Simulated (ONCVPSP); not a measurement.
# An ONCV potential for nickel, from input to tests

Do these settings give a usable potential? It is generated, then checked for transferability, scattering, ghosts and hardness.

Program: ONCVPSP 4.0.1.1 (patched build). Reference atom: PBE, scalar-relativistic, spherical and spin-unpolarised. All values are calculated.

**1. The design**

Typed settings, in words:

```json
{
  "element": "nickel (Ni, Z = 28)",
  "type": "optimised norm-conserving Vanderbilt (ONCV)",
  "frozen core": "[Ne] 3s2",
  "valence charge": "16",
  "reference configuration": "3p6 3d8 4s2",
  "partial waves": "4s: rc 1.80 bohr, ncon 3, nbas 7, qcut 3.2 1/bohr, 2 projectors, debl 3.1 Ha; 3p: rc 0.75 bohr, ncon 4, nbas 8, qcut 8.9 1/bohr, 2 projectors, debl 2.8 Ha; 3d: rc 1.20 bohr, ncon 4, nbas 8, qcut 13.5 1/bohr, 2 projectors, debl 2 Ha",
  "local potential": "polynomial inside 0.60 bohr (lpopt 5, dvloc0 1 Ha)",
  "core correction": "polynomial model core, fcfact 0.4"
}
```

**2. Generating the potential**

Ni.dat

```
# ATOM AND REFERENCE CONFIGURATION
# atsym  z   nc   nv     iexc    psfile
  Ni 28.00    4    3        4      upf
#
#   n    l    f
    1    0    2.00
    2    0    2.00
    2    1    6.00
    3    0    2.00
    3    1    6.00
    3    2    8.00
    4    0    2.00
#
# PSEUDOPOTENTIAL AND OPTIMIZATION
# lmax
    2
#
#   l,   rc,      ep,       ncon, nbas, qcut
    0    1.80    0.00    3    7    3.20
    1    0.75    0.00    4    8    8.90
    2    1.20    0.00    4    8   13.50
#
# LOCAL POTENTIAL
# lloc, lpopt,  rc(5),   dvloc0
    4    5    0.60    1.00
#
# VANDERBILT-KLEINMAN-BYLANDER PROJECTORs
# l, nproj, debl
    0    2    3.10
    1    2    2.80
    2    2    2.00
#
# MODEL CORE CHARGE
# icmod, fcfact, rcfact
    1    0.40    0.00
#
# LOG DERIVATIVE ANALYSIS
# epsh1, epsh2, depsh
   -4.00    5.00    0.02
#
# OUTPUT GRID
# rlmax, drl
    6.00    0.01
#
# TEST CONFIGURATIONS
# ncnf
    4
# nvcnf
#   n    l    f
    3
    3    1    6.00
    3    2    8.00
    4    0    1.00
#
    3
    3    1    6.00
    3    2    8.00
    4    0    0.00
#
    3
    3    1    6.00
    3    2    7.00
    4    0    0.00
#
    3
    3    1    6.00
    3    2    9.00
    4    0    1.00
#
```

Launch:

```sh
$ oncvpsp.x < Ni.dat > Ni.out
```

The output, Ni.out (without the consistency checks and plot data):

```text
ONCVPSP  (Optimized Norm-Conservinng Vanderbilt PSeudopotential)
scalar-relativistic version 4.0.1.1, modified

#   n    l    f        energy (Ha)
    1    0    2.00    -3.0179302E+02
    2    0    2.00    -3.6081658E+01
    2    1    6.00    -3.1041524E+01
    3    0    2.00    -4.0813551E+00
    3    1    6.00    -2.6234603E+00
    3    2    8.00    -3.2611809E-01
    4    0    2.00    -2.0737762E-01

Reference configufation results
  iterations    31
  all-electron total energy (Ha)   -1.52053716D+03

Begin loop to  construct optimized pseudo wave functions
and semi-local pseudopoentials for all angular momenta

   Wellstate for l =  0  n =  6
     eigenvalue =   2.8926
     asymptotic potential =   3.3926
     half-point radius =  3.4893

Calculating optimized projector #   1

 for l=   0

    Fraction of norm inside rc  0.171164
    Optimizing pswf for qcut=   3.21 a_B^-1,  ecut=   5.15 Ha
    Residual kinetic energy error=  8.93D-04 Ha

    Energy error per electron        Cutoff
         Ha          eV             Ha
         0.01000     0.27211        3.15
         0.00100     0.02721        5.14
         0.00010     0.00272       18.19
         0.00001     0.00027       38.54

Calculating optimized projector #   2

 for l=   0

    Fraction of norm inside rc  0.117694
    Optimizing pswf for qcut=   3.21 a_B^-1,  ecut=   5.15 Ha
    Residual kinetic energy error=  9.54D-02 Ha

    Energy error per electron        Cutoff
         Ha          eV             Ha
         0.01000     0.27211        9.33
         0.00100     0.02721       22.31
         0.00010     0.00272       43.93
         0.00001     0.00027       94.33

   Wellstate for l =  1  n =  4
     eigenvalue =   0.1765
     asymptotic potential =   0.6765
     half-point radius =  3.7632

Calculating optimized projector #   1

 for l=   1

    Fraction of norm inside rc  0.519537
    Optimizing pswf for qcut=   8.91 a_B^-1,  ecut=  39.71 Ha
    Residual kinetic energy error=  2.35D-03 Ha

    Energy error per electron        Cutoff
         Ha          eV             Ha
         0.01000     0.27211       30.49
         0.00100     0.02721      110.05
         0.00010     0.00272      338.09
         0.00001     0.00027      390.70

Calculating optimized projector #   2

 for l=   1

    Fraction of norm inside rc  0.031374
    Optimizing pswf for qcut=   8.91 a_B^-1,  ecut=  39.71 Ha
    Residual kinetic energy error=  1.99D-04 Ha

    Energy error per electron        Cutoff
         Ha          eV             Ha
         0.01000     0.27211       22.57
         0.00100     0.02721       31.48
         0.00010     0.00272       65.51
         0.00001     0.00027      415.55

   Wellstate for l =  2  n =  5
     eigenvalue =   1.6739
     asymptotic potential =   2.1739
     half-point radius =  3.9402

Calculating optimized projector #   1

 for l=   2

    Fraction of norm inside rc  0.721903
    Optimizing pswf for qcut=  13.51 a_B^-1,  ecut=  91.23 Ha
    Residual kinetic energy error=  1.64D-06 Ha

    Energy error per electron        Cutoff
         Ha          eV             Ha
         0.01000     0.27211       58.93
         0.00100     0.02721       69.96
         0.00010     0.00272       78.43
         0.00001     0.00027       85.76

Calculating optimized projector #   2

 for l=   2

    Fraction of norm inside rc  0.055928
    Optimizing pswf for qcut=  13.51 a_B^-1,  ecut=  91.23 Ha
    Residual kinetic energy error=  1.62D-06 Ha

    Energy error per electron        Cutoff
         Ha          eV             Ha
         0.01000     0.27211       52.46
         0.00100     0.02721       66.71
         0.00010     0.00272       77.10
         0.00001     0.00027       85.57

Construct Vanderbilt / Kleinmman-Bylander projectors

B matrix Hermiticity error, ll=   0
   1   2   -1.3891E-04

  Orthonormal projector coefficients  1.3990E+01  1.1994E+00

B matrix Hermiticity error, ll=   1
   1   2    3.3059E-04

  Orthonormal projector coefficients  1.9980E+01  6.8423E+00

B matrix Hermiticity error, ll=   2
   1   2   -1.9336E-04

  Orthonormal projector coefficients -5.9594E+00 -4.2492E+00

Model core correction analysis
  based on d2Exc/dn_idn_j

d2excae - all-electron derivatives

   -3.883388D-02   -2.886073D-02   -1.932348D-03
   -2.893566D-02   -2.589676D-02   -2.776510D-03
   -2.255898D-03   -3.571967D-03   -2.209405D-03

d2excps - pseudofunction derivatives with no core correction

   -4.428193D-02   -3.493955D-02   -1.510211D-03
   -3.501917D-02   -3.003578D-02   -2.725269D-03
   -1.853732D-03   -3.570036D-03   -2.305255D-03

rms 2nd derivative error    3.668570E-03

Polynomial model core charge

d2excps - pseudofunction derivatives with core correction

   -3.778908D-02   -3.084797D-02   -1.454483D-03
   -3.092280D-02   -2.705434D-02   -2.635897D-03
   -1.777962D-03   -3.431343D-03   -2.225304D-03

rms 2nd derivative error    1.096766E-03

Pseudoatom total energy -126.441492

Diagnostic tests using Vanderbilt-Kleinman-Bylander pseudopotentials
  1 or more projectors used as specified by nproj input data

   l    rcore       rmatch      e in        delta e   norm test  slope test

   0   1.8010378   1.8557213  -0.2073776   0.0000044   1.0000222   0.9999609
   0   1.8010378   1.8557213   2.8926224   0.0000240   1.0003803   1.0003803

   1   0.7519997   0.7748320  -2.6234603  -0.0000792   1.0002086   1.0003099
   1   0.7519997   0.7748320   0.1765397   0.0000433   1.0005062   1.0005062

   2   1.2063078   1.2429339  -0.3261181  -0.0000057   1.0001242   1.0001338
   2   1.2063078   1.2429339   1.6738819   0.0000108   1.0003186   1.0003186

 Testing for bound ghosts
   n   l    E NL Schr. Eq   E Basis Diag.   E Cutoff

       0                      -10.373587     57.24  WARNING - GHOST(-)
   1   0       -0.207373       -0.185374     57.24

   2   1       -2.623539       -2.611985    533.47

   3   2       -0.326124       -0.319426    236.74

 Testing for highly-localized positive-energy ghosts
       l    <radius>/rc     E Basis Diag.   E Cutoff

Test configuration 0

   n   l     f        eae           eps        diff
   1   0  2.0000 -301.79302479
   2   0  2.0000  -36.08165790
   2   1  6.0000  -31.04152425
   3   0  2.0000   -4.08135507
   3   1  6.0000   -2.62346029   -2.62353949   -7.92D-05
   3   2  8.0000   -0.32611809   -0.32612380   -5.71D-06
   4   0  2.0000   -0.20737762   -0.20737326    4.36D-06

    Total energies and differences
      AE_ref= -1.52053716D+03  AE_tst= -1.52053716D+03  dif=  0.00D+00
      PS_ref= -1.26441492D+02  PS_tst= -1.26441492D+02  dif= -5.12D-13
      PSP excitation error=  5.12D-13

Test configuration 1

   n   l     f        eae           eps        diff
   1   0  2.0000 -302.12970706
   2   0  2.0000  -36.41105929
   2   1  6.0000  -31.37153017
   3   0  2.0000   -4.41610021
   3   1  6.0000   -2.95872329   -2.95641845    2.30D-03
   3   2  8.0000   -0.65871516   -0.65747064    1.24D-03
   4   0  1.0000   -0.48450941   -0.48507459   -5.65D-04

    Total energies and differences
      AE_ref= -1.52053716D+03  AE_tst= -1.52019455D+03  dif=  3.43D-01
      PS_ref= -1.26441492D+02  PS_tst= -1.26098625D+02  dif=  3.43D-01
      PSP excitation error= -2.57D-04

Test configuration 2

   n   l     f        eae           eps        diff
   1   0  2.0000 -302.52322818
   2   0  2.0000  -36.79354193
   2   1  6.0000  -31.75492161
   3   0  2.0000   -4.80484065
   3   1  6.0000   -3.34774717   -3.34194562    5.80D-03
   3   2  8.0000   -1.04241554   -1.03937790    3.04D-03

    Total energies and differences
      AE_ref= -1.52053716D+03  AE_tst= -1.51955692D+03  dif=  9.80D-01
      PS_ref= -1.26441492D+02  PS_tst= -1.25459748D+02  dif=  9.82D-01
      PSP excitation error= -1.50D-03

Test configuration 3

   n   l     f        eae           eps        diff
   1   0  2.0000 -303.27509033
   2   0  2.0000  -37.56643301
   2   1  6.0000  -32.52586860
   3   0  2.0000   -5.53382286
   3   1  6.0000   -4.06840434   -4.06406475    4.34D-03
   3   2  7.0000   -1.72953876   -1.72522521    4.31D-03

    Total energies and differences
      AE_ref= -1.52053716D+03  AE_tst= -1.51818005D+03  dif=  2.36D+00
      PS_ref= -1.26441492D+02  PS_tst= -1.24086470D+02  dif=  2.36D+00
      PSP excitation error=  2.09D-03

Test configuration 4

   n   l     f        eae           eps        diff
   1   0  2.0000 -301.61056432
   2   0  2.0000  -35.87778085
   2   1  6.0000  -30.83974589
   3   0  2.0000   -3.89575397
   3   1  6.0000   -2.44273859   -2.43923356    3.51D-03
   3   2  9.0000   -0.17070397   -0.16945403    1.25D-03
   4   0  1.0000   -0.16510629   -0.16641968   -1.31D-03

    Total energies and differences
      AE_ref= -1.52053716D+03  AE_tst= -1.52059584D+03  dif= -5.87D-02
      PS_ref= -1.26441492D+02  PS_tst= -1.26498520D+02  dif= -5.70D-02
      PSP excitation error= -1.65D-03
```

It took 5.7 s on 1 thread of Neoverse-N1, shared host.

All-electron and pseudo partial waves u(r) = r·R(r), from the program's wave files:

```csv
r (bohr),3d AE,3d PS,3p AE,3p PS
0.090,0.0744,0.0148,-0.5610,0.0635
0.180,0.3023,0.1068,-0.5254,0.2339
0.270,0.5570,0.3040,-0.0093,0.4769
0.360,0.7603,0.5701,0.5375,0.7415
0.450,0.8935,0.8285,0.9314,0.9696
0.540,0.9624,1.0084,1.1475,1.1363
0.630,0.9819,1.0809,1.2208,1.2161
0.720,0.9674,1.0620,1.1971,1.1969
0.810,0.9318,0.9930,1.1165,1.1163
0.900,0.8842,0.9118,1.0075,1.0073
0.990,0.8308,0.8386,0.8885,0.8884
1.080,0.7755,0.7763,0.7710,0.7708
1.170,0.7206,0.7205,0.6610,0.6609
1.260,0.6677,0.6676,0.5616,0.5615
1.350,0.6174,0.6174,0.4738,0.4737
1.440,0.5703,0.5702,0.3976,0.3976
1.530,0.5264,0.5264,0.3323,0.3322
1.620,0.4858,0.4857,0.2767,0.2767
1.710,0.4482,0.4481,0.2298,0.2297
1.800,0.4136,0.4135,0.1904,0.1903
1.890,0.3817,0.3817,0.1574,0.1574
1.980,0.3524,0.3524,0.1300,0.1300
2.070,0.3255,0.3254,0.1072,0.1072
2.160,0.3007,0.3006,0.0883,0.0883
2.250,0.2779,0.2778,0.0727,0.0727
2.340,0.2568,0.2568,0.0598,0.0597
```

Densities times 4π (e/bohr³); a dash where the program caps the true core:

```
r (bohr)  pseudo valence  true core  model core
   0.090           3.211          –       345.7
   0.270           28.88      316.3       175.7
   0.450              55      25.35       25.35
   0.630           45.96      9.232       9.232
   0.810            23.5       4.06        4.06
   0.990           10.69      1.519       1.519
   1.170           5.103     0.5206      0.5206
   1.350           2.601     0.1714      0.1714
   1.530           1.444    0.05539     0.05539
   1.710          0.8803    0.01778     0.01778
   1.890            0.58     0.0057      0.0057
   2.070          0.4042   0.001832    0.001832
   2.250          0.2925  0.0005906   0.0005906
```

**3. The configuration tests of the same run**

The tests as a table, with energies relative to 3p6 3d8 4s2.

```tsv
valence configuration	charge	ΔE all-electron (eV)	error AE − PS (meV)
3p6 3d8 4s1	+1	9.323	-7.0
3p6 3d8 4s0	+2	26.674	-41
3p6 3d7 4s0	+3	64.140	+57
3p6 3d9 4s1	0	-1.597	-45
```

**4. Does it scatter like the atom?**

Taken from the files of the generation run. The phase is arctan(r·R′/R) of the radial function R, unwrapped, with energies in Ha. A pole is an energy at which the radial function vanishes at the test radius. The pseudo phase is shifted by a multiple of π to meet the all-electron one at the reference energy. Levels narrower than the energy grid can be missing from the poles. The last column is the largest difference on the grid between −0.5 and +0.5 Ha.

```tsv
channel	radius (bohr)	reference (Ha)	poles AE	poles PS	window around the reference with phases within 0.05 rad (Ha)	largest difference near zero (rad)
s	1.82	-0.21	2.88	2.88	-3.6 to 4.5	0.001
p	0.76	-2.62	none	none	the whole range	0.000
d	1.22	-0.33	0.82	0.82	the whole range	0.000
```

Phases (rad) along the scan:

```csv
E (Ha),s AE,s PS,p AE,p PS
-3.98,1.462,1.308,-0.711,-0.711
-3.50,1.319,1.282,-0.832,-0.832
-3.02,1.269,1.248,-0.934,-0.934
-2.54,1.216,1.201,-1.021,-1.021
-2.06,1.142,1.131,-1.094,-1.094
-1.58,1.027,1.019,-1.156,-1.156
-1.10,0.816,0.811,-1.209,-1.209
-0.62,0.369,0.366,-1.256,-1.256
-0.14,-0.398,-0.398,-1.296,-1.296
0.34,-0.961,-0.962,-1.331,-1.331
0.82,-1.225,-1.227,-1.362,-1.362
1.30,-1.364,-1.366,-1.390,-1.390
1.78,-1.450,-1.451,-1.416,-1.416
2.26,-1.511,-1.511,-1.439,-1.439
2.74,-1.558,-1.559,-1.460,-1.460
3.22,-1.601,-1.601,-1.479,-1.479
3.70,-1.642,-1.645,-1.497,-1.497
4.18,-1.686,-1.702,-1.514,-1.514
4.66,-1.741,-1.827,-1.530,-1.530
```

**5. Plane-wave cutoff and ghosts**

From the same output: the cutoffs (Ha) at which the residual kinetic energy of the hardest occupied pseudo-wave falls to 1 and 0.1 mHa per electron are 110 Ha and 338 Ha.

The program's own ghost test: GHOST(-) flagged for s at -282.3 eV; no localised positive-energy state flagged.

Cutoff (Ha) at which the first wave of each channel reaches a given error (Ha per electron):

```csv
error,s,p,d
1.0e-02,3.1,30.5,58.9
3.2e-03,4.1,36.0,64.7
1.0e-03,5.1,110.1,70.0
3.2e-04,8.4,290.2,74.3
1.0e-04,18.2,338.1,78.4
3.2e-05,32.9,365.7,82.0
1.0e-05,38.5,390.7,85.8
```

**6. What came out**

| quantity | value |
| --- | --- |
| cutoffs for 1 and 0.1 mHa per electron, occupied waves | 110 Ha and 338 Ha |
| bound ghosts | s at -282.28 eV |
| GHOST(+) flags | none at low energy |
| largest test error (AE − PS) | +57 meV, for 3p6 3d7 4s0 |
| largest phase difference near zero energy, channels read | 0.001 rad |
| rms error of d²Exc/dn², without and with the model core | 3.67 and 1.10 mHa |

**Reading.** A bound ghost (s) makes it unfit for use: electrons can fall into a state that the atom doesn't have. The worst unpolarised test, 3p6 3d7 4s0, is off by 57 meV on 64.1 eV; by total energies transferability rates as fair. That test lies far up in energy; among those under 40 eV, nearer to bonding, the largest error is 45 meV. The potential is very hard: the looser tolerance needs 110 Ha. The tighter tolerance needs 338 Ha, and converged work needs a cutoff nearer that. At the looser tolerance the 3p wave is the slowest; 3d needs 70 Ha. Near zero energy the phases of the channels with partial waves agree within 0.001 rad. All of this concerns the isolated atom, not yet a solid.
